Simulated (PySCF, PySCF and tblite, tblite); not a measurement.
# C6H10ClF: a path driven as ring inversion, and NMR exchange, part 3 of 3

PySCF and tblite. Atoms count from 0.

## 17. Single-point energy, saddle of leg 1: PBE0/def2-SVP

The job: settings as JSON, then the geometry in Å.

```
{"job": {"kind": "sp", "xc": "PBE0", "basis": "def2-SVP", "pop": false}, "charge": 0, "multiplicity": 1}
F      0.441313     2.512870     0.839346
C      0.128593     1.495677    -0.047483
C     -1.149834     0.812407     0.407533
C     -1.350412    -0.429775    -0.447584
C     -0.330815    -1.481006    -0.026644
C      1.114746    -0.960222    -0.014282
Cl     1.895884    -1.522890     1.514405
C      1.341523     0.556337    -0.160240
H     -0.044655     2.002264    -1.006623
H     -1.984738     1.507616     0.311332
H     -1.055155     0.534928     1.458701
H     -2.354201    -0.832170    -0.309190
H     -1.230968    -0.174838    -1.502791
H     -0.392971    -2.349343    -0.684361
H     -0.592888    -1.815728     0.978524
H      1.690528    -1.461458    -0.795200
H      2.050095     0.872660     0.607651
H      1.823955     0.732671    -1.123094
```

What it wrote:

```text
coarse grid: 15432 points
cycle   1  E = -793.6228106367  dE =  8.549e-01  |g| = 5.562e-01  |ddm| = 4.254e+00
cycle   2  E = -793.5949062234  dE =  2.790e-02  |g| = 7.144e-01  |ddm| = 1.623e+00
cycle   3  E = -793.6867317099  dE = -9.183e-02  |g| = 7.239e-02  |ddm| = 9.330e-01
cycle   4  E = -793.6876692877  dE = -9.376e-04  |g| = 3.136e-02  |ddm| = 1.013e-01
cycle   5  E = -793.6878943655  dE = -2.251e-04  |g| = 6.244e-03  |ddm| = 4.063e-02
cycle   6  E = -793.6879035658  dE = -9.200e-06  |g| = 1.510e-03  |ddm| = 1.142e-02
final grid: 144320 points
cycle   7  E = -793.7829891778  dE = -4.499e-05  |g| = 9.454e-03  |ddm| = 5.040e-02
cycle   8  E = -793.7829706231  dE =  1.855e-05  |g| = 1.309e-02  |ddm| = 2.362e-02
cycle   9  E = -793.7830118043  dE = -4.118e-05  |g| = 1.126e-03  |ddm| = 1.465e-02
cycle  10  E = -793.7830120596  dE = -2.553e-07  |g| = 2.673e-04  |ddm| = 1.865e-03
cycle  11  E = -793.7830120740  dE = -1.447e-08  |g| = 5.211e-05  |ddm| = 3.562e-04
cycle  12  E = -793.7830120747  dE = -6.219e-10  |g| = 1.313e-05  |ddm| = 8.552e-05
converged SCF energy = -793.7830120747
```

Wall time 10 s (1 thread of Arm Neoverse V2, shared host); peak memory 0.62 GiB.

Key values: HOMO -8.03 eV, LUMO 0.75 eV; dipole 3.01 D.

## 18. Shieldings, end: PBE0/def2-SVP

The job: settings as JSON, then the geometry in Å.

```
{"job": {"kind": "nmr", "xc": "PBE0", "basis": "def2-SVP", "pop": false}, "charge": 0, "multiplicity": 1}
F      0.275461     1.565403     1.594701
C      0.239411     1.433296     0.220982
C     -1.144278     0.947449    -0.198398
C     -1.362872    -0.496996     0.240363
C     -0.306591    -1.402760    -0.383480
C      1.092975    -0.977641     0.040468
Cl     1.323030    -1.323976     1.788669
C      1.355999     0.498435    -0.245893
H      0.427279     2.444852    -0.166966
H     -1.225279     1.030320    -1.283927
H     -1.895832     1.596051     0.254475
H     -1.292033    -0.555353     1.327431
H     -2.359119    -0.828155    -0.055532
H     -0.366388    -1.343902    -1.473786
H     -0.476643    -2.439118    -0.088982
H      1.847548    -1.584500    -0.467766
H      2.291237     0.802800     0.227807
H      1.462729     0.621608    -1.326039
```

What it wrote:

```text
coarse grid: 15432 points
cycle   1  E = -793.6398549588  dE =  8.833e-01  |g| = 5.563e-01  |ddm| = 4.274e+00
cycle   2  E = -793.6107906124  dE =  2.906e-02  |g| = 7.190e-01  |ddm| = 1.424e+00
cycle   3  E = -793.7053765266  dE = -9.459e-02  |g| = 7.028e-02  |ddm| = 8.060e-01
cycle   4  E = -793.7062113656  dE = -8.348e-04  |g| = 3.062e-02  |ddm| = 9.385e-02
cycle   5  E = -793.7064172298  dE = -2.059e-04  |g| = 6.358e-03  |ddm| = 3.896e-02
cycle   6  E = -793.7064263891  dE = -9.159e-06  |g| = 1.533e-03  |ddm| = 1.204e-02
final grid: 144320 points
cycle   7  E = -793.8008999175  dE = -4.092e-05  |g| = 9.614e-03  |ddm| = 4.004e-02
cycle   8  E = -793.8008809064  dE =  1.901e-05  |g| = 1.336e-02  |ddm| = 2.452e-02
cycle   9  E = -793.8009228987  dE = -4.199e-05  |g| = 9.670e-04  |ddm| = 1.481e-02
cycle  10  E = -793.8009230929  dE = -1.942e-07  |g| = 2.684e-04  |ddm| = 1.611e-03
cycle  11  E = -793.8009231082  dE = -1.532e-08  |g| = 4.714e-05  |ddm| = 3.500e-04
cycle  12  E = -793.8009231087  dE = -5.198e-10  |g| = 1.025e-05  |ddm| = 8.195e-05
converged SCF energy = -793.8009231087

GIAO shielding tensors (ppm)
atom      isotropic    diamagn.    paramagn.     s11        s22        s33       span
  0 F      396.021     472.045     -76.023    338.703    421.054    428.307     89.604
  1 C      110.913     242.459    -131.547     76.929     92.801    163.008     86.079
  2 C      163.850     248.490     -84.639    156.686    163.730    171.135     14.450
  3 C      179.507     246.094     -66.587    171.788    180.995    185.738     13.950
  4 C      161.632     246.683     -85.051    153.003    157.632    174.260     21.257
  5 C      139.432     246.767    -107.335    108.787    135.837    173.672     64.885
  6 Cl     830.522    1147.161    -316.639    617.783    793.764   1080.019    462.236
  7 C      158.112     248.410     -90.299    149.215    157.802    167.319     18.104
  8 H       27.004      28.510      -1.506     23.635     25.807     31.570      7.936
  9 H       30.700      31.501      -0.800     27.245     28.150     36.706      9.461
 10 H       29.794      28.808       0.986     25.544     27.400     36.438     10.894
 11 H       29.310      30.812      -1.502     25.846     28.955     33.130      7.284
 12 H       30.586      29.090       1.496     25.105     28.223     38.430     13.325
 13 H       30.411      31.488      -1.077     26.527     27.982     36.725     10.198
 14 H       29.872      29.419       0.453     25.342     28.162     36.112     10.770
 15 H       27.685      29.880      -2.196     22.759     26.312     33.983     11.224
 16 H       29.454      29.139       0.315     25.451     28.033     34.878      9.427
 17 H       30.345      31.357      -1.012     26.940     27.600     36.494      9.554
```

It took 20 s on 1 thread of Arm Neoverse V2, shared host; peak memory 0.8 GiB.

Key values: HOMO -7.84 eV, LUMO 1.31 eV; dipole 3.32 D.

## 19. Single-point energy, minimum 1: PBE0/def2-SVP

The job: settings as JSON, then the geometry in Å.

```
{"job": {"kind": "sp", "xc": "PBE0", "basis": "def2-SVP", "pop": false}, "charge": 0, "multiplicity": 1}
F      0.445778     2.679480     0.007187
C      0.173379     1.365379    -0.327128
C     -1.026918     0.871115     0.466253
C     -1.430912    -0.529352    -0.008622
C     -0.231846    -1.323053    -0.544944
C      1.056828    -0.957610     0.176126
Cl     0.881959    -1.340945     1.924685
C      1.411525     0.517190    -0.023617
H     -0.051420     1.381675    -1.401548
H     -1.855440     1.570485     0.349221
H     -0.751732     0.852808     1.521402
H     -1.880184    -1.066260     0.826536
H     -2.181654    -0.456429    -0.796736
H     -0.081093    -1.109274    -1.605693
H     -0.422819    -2.392288    -0.445724
H      1.879808    -1.591993    -0.161258
H      1.880798     0.916013     0.877458
H      2.131256     0.610188    -0.839164
```

What it wrote:

```text
coarse grid: 15432 points
cycle   1  E = -793.6334720939  dE =  8.776e-01  |g| = 5.477e-01  |ddm| = 4.365e+00
cycle   2  E = -793.6078895327  dE =  2.558e-02  |g| = 6.972e-01  |ddm| = 1.786e+00
cycle   3  E = -793.6953309309  dE = -8.744e-02  |g| = 7.189e-02  |ddm| = 1.051e+00
cycle   4  E = -793.6962251894  dE = -8.943e-04  |g| = 3.247e-02  |ddm| = 1.065e-01
cycle   5  E = -793.6964657801  dE = -2.406e-04  |g| = 5.976e-03  |ddm| = 4.523e-02
cycle   6  E = -793.6964740352  dE = -8.255e-06  |g| = 1.596e-03  |ddm| = 1.229e-02
final grid: 144320 points
cycle   7  E = -793.7930549054  dE = -4.681e-05  |g| = 9.480e-03  |ddm| = 6.885e-02
cycle   8  E = -793.7930353132  dE =  1.959e-05  |g| = 1.339e-02  |ddm| = 2.591e-02
cycle   9  E = -793.7930771106  dE = -4.180e-05  |g| = 1.091e-03  |ddm| = 1.635e-02
cycle  10  E = -793.7930773493  dE = -2.387e-07  |g| = 2.723e-04  |ddm| = 2.001e-03
cycle  11  E = -793.7930773640  dE = -1.468e-08  |g| = 5.461e-05  |ddm| = 3.538e-04
cycle  12  E = -793.7930773647  dE = -6.880e-10  |g| = 1.309e-05  |ddm| = 1.047e-04
converged SCF energy = -793.7930773647
```

Run time: 10 s. Hardware: 1 thread of Arm Neoverse V2, shared host; peak memory 0.62 GiB.

In short: HOMO -8.07 eV, LUMO 1.15 eV; dipole 2.46 D.

**Single-point energy, saddle of leg 2: PBE0/def2-SVP**

The job: settings as JSON, then the geometry in Å.

```
{"job": {"kind": "sp", "xc": "PBE0", "basis": "def2-SVP", "pop": false}, "charge": 0, "multiplicity": 1}
F      0.346340     2.361914     0.977955
C      0.246037     1.474209    -0.086793
C     -1.190080     0.941123    -0.125754
C     -1.306438    -0.492470     0.370598
C     -0.367106    -1.358103    -0.456693
C      1.075656    -1.042645    -0.095268
Cl     1.463337    -1.907033     1.442147
C      1.388882     0.451509     0.080840
H      0.429063     2.097052    -0.971671
H     -1.557450     0.988930    -1.152915
H     -1.805304     1.608656     0.479544
H     -1.032184    -0.558486     1.424068
H     -2.336555    -0.833368     0.263283
H     -0.519958    -1.153155    -1.519623
H     -0.556133    -2.418624    -0.287088
H      1.753381    -1.484829    -0.828874
H      1.774756     0.604528     1.090762
H      2.193756     0.720793    -0.604519
```

What it wrote:

```text
coarse grid: 15432 points
cycle   1  E = -793.6220449998  dE =  8.600e-01  |g| = 5.655e-01  |ddm| = 4.249e+00
cycle   2  E = -793.5890318498  dE =  3.301e-02  |g| = 7.398e-01  |ddm| = 1.533e+00
cycle   3  E = -793.6882438278  dE = -9.921e-02  |g| = 7.186e-02  |ddm| = 8.772e-01
cycle   4  E = -793.6891614433  dE = -9.176e-04  |g| = 3.146e-02  |ddm| = 9.709e-02
cycle   5  E = -793.6893855957  dE = -2.242e-04  |g| = 6.348e-03  |ddm| = 3.957e-02
cycle   6  E = -793.6893949635  dE = -9.368e-06  |g| = 1.622e-03  |ddm| = 1.194e-02
final grid: 144320 points
cycle   7  E = -793.7844941616  dE = -4.282e-05  |g| = 9.764e-03  |ddm| = 4.899e-02
cycle   8  E = -793.7844742307  dE =  1.993e-05  |g| = 1.357e-02  |ddm| = 2.427e-02
cycle   9  E = -793.7845180720  dE = -4.384e-05  |g| = 1.099e-03  |ddm| = 1.490e-02
cycle  10  E = -793.7845183144  dE = -2.424e-07  |g| = 2.705e-04  |ddm| = 1.747e-03
cycle  11  E = -793.7845183294  dE = -1.495e-08  |g| = 5.149e-05  |ddm| = 3.567e-04
cycle  12  E = -793.7845183300  dE = -6.216e-10  |g| = 1.311e-05  |ddm| = 9.101e-05
converged SCF energy = -793.7845183300
```

Wall time 10 s (1 thread of Arm Neoverse V2, shared host); peak memory 0.62 GiB.

This run: HOMO -8.12 eV, LUMO 0.94 eV; dipole 2.81 D.

## 20. Second level: PBE0/def2-SVP + D3(BJ)

The job: settings as JSON, then the geometry in Å.

```
{"job": {"smiles": "F[C@@H]1CCC[C@H](Cl)C1", "charge": 0, "mult": 1, "motion": "ring", "what": "6-membered ring", "atoms": [1, 2, 3, 4, 5, 7], "ring": [1, 2, 3, 4, 5, 7], "study": "path", "level": {"kind": "nmr", "xc": "PBE0", "basis": "def2-SVP", "wide": true}, "fields": [90, 200, 250], "first": 3, "seed": 875, "kind": "pathvar"}, "charge": 0, "multiplicity": 1}
F      0.449683     2.681539     0.358107
C      0.223826     1.431807    -0.187745
C     -1.148953     0.930239     0.242928
C     -1.387639    -0.469724    -0.314163
C     -0.292795    -1.429749     0.150140
C      1.068082    -0.906578    -0.285633
Cl     2.352655    -2.022091     0.280992
C      1.327310     0.483017     0.275789
H      0.264190     1.571542    -1.276494
H     -1.916373     1.620742    -0.110177
H     -1.187026     0.912240     1.333865
H     -2.359104    -0.836362     0.018695
H     -1.399503    -0.430765    -1.405714
H     -0.459571    -2.422821    -0.269347
H     -0.312943    -1.514483     1.238303
H      1.142729    -0.897498    -1.376849
H      1.327878     0.448374     1.367200
H      2.298794     0.856889    -0.051553
```

What it wrote:

```text
stationary points (kcal/mol above the start)
  n  kind          group   xTB      DFT    lowest mode
  0  minimum      C1       0.00     0.00     125.5
  1  saddle       C1       9.96    12.65    -102.7
  2  intermediate C1       5.20     5.90      78.0
  3  saddle       C1       9.08    11.63    -107.2
  4  minimum      C1       2.58     1.03     102.8

GFN2-xTB energies: T/K, barrier G, reaction G (kcal/mol), k forward, k back (1/s)
 150.00     9.92     2.60     0.0104       64.1
 200.00     9.98     2.63       44.8   3.38e+04
 250.00    10.08     2.68   6.51e+03   1.42e+06
 298.15    10.20     2.72   1.59e+05   1.57e+07
 350.00    10.35     2.78   1.82e+06    9.9e+07
 400.00    10.51     2.84   1.04e+07   3.69e+08
 500.00    10.89     2.97   1.16e+08    2.3e+09

PBE0/pcSseg-1 + D3(BJ) energies: T/K, barrier G, reaction G (kcal/mol), k forward, k back (1/s)
 150.00    12.33     1.52   3.24e-06   0.000524
 200.00    12.40     1.55      0.106       5.23
 250.00    12.50     1.59       52.3   1.29e+03
 298.15    12.61     1.64   2.79e+03   4.44e+04
 350.00    12.76     1.70   5.85e+04   6.71e+05
 400.00    12.93     1.76   5.15e+05   4.69e+06
 500.00    13.30     1.88   1.06e+07   7.03e+07

PBE0/def2-SVP + D3(BJ) energies: T/K, barrier G, reaction G (kcal/mol), k forward, k back (1/s)
 150.00    12.61     1.04   1.26e-06   4.17e-05
 200.00    12.68     1.08     0.0528       0.79
 250.00    12.78     1.12       30.1        286
 298.15    12.90     1.17   1.77e+03   1.26e+04
 350.00    13.05     1.22   3.97e+04   2.31e+05
 400.00    13.21     1.28   3.68e+05   1.85e+06
 500.00    13.58     1.41   8.11e+06   3.35e+07
```

Wall time 3.8 min (1 thread of Arm Neoverse V2, shared host); peak memory 0.92 GiB. This counts the runs that the step sums up.

Barriers by level (kcal/mol; entropies in cal/(mol K)). Zero-point and thermal terms come from xTB in every row. ΔG‡ leaves symmetry out; the rate counts one path and all 2 saddles; effective ΔG‡, where given, is the barrier that would give that rate by Eyring's equation alone:

| level | ΔE‡ | with zero-point | ΔH‡ | ΔS‡ | ΔG‡ (298 K) | ΔE of reaction | k at 298 K (1/s) | effective ΔG‡ |
| --- | --- | --- | --- | --- | --- | --- | --- | --- |
| GFN2-xTB | 9.96 | 9.93 | 9.56 | -2.2 | 10.20 | 2.58 | 1.6e+05 | 10.36 |
| PBE0/pcSseg-1 + D3(BJ) | 12.37 | 12.34 | 11.97 | -2.2 | 12.61 | 1.50 | 2.8e+03 | 12.75 |
| PBE0/def2-SVP + D3(BJ) | 12.65 | 12.62 | 12.25 | -2.2 | 12.90 | 1.03 | 1.8e+03 | 13.02 |

## 21. What came out

This closing draws on all 3 parts.

| quantity | value |
| --- | --- |
| barrier (PBE0/pcSseg-1 + D3(BJ)) | ΔE‡ 12.4, ΔG‡(298 K) 12.6 kcal/mol |
| barrier (GFN2-xTB) | ΔE‡ 10.0 kcal/mol |
| rate at 298 K | 2.8e+03 s⁻¹ |
| end of the path | 1.5 kcal/mol from the start |

The barrier is 12.4 kcal/mol at the DFT level (xTB: 10.0); with thermal terms and the count of paths the DFT value gives a rate of 2.8e+03 s⁻¹ at 298 K. An error of 1.4 kcal/mol changes that rate tenfold. It was not proven that each saddle links the two ends. PBE0/def2-SVP + D3(BJ) moves the barrier from 12.4 to 12.7 kcal/mol.
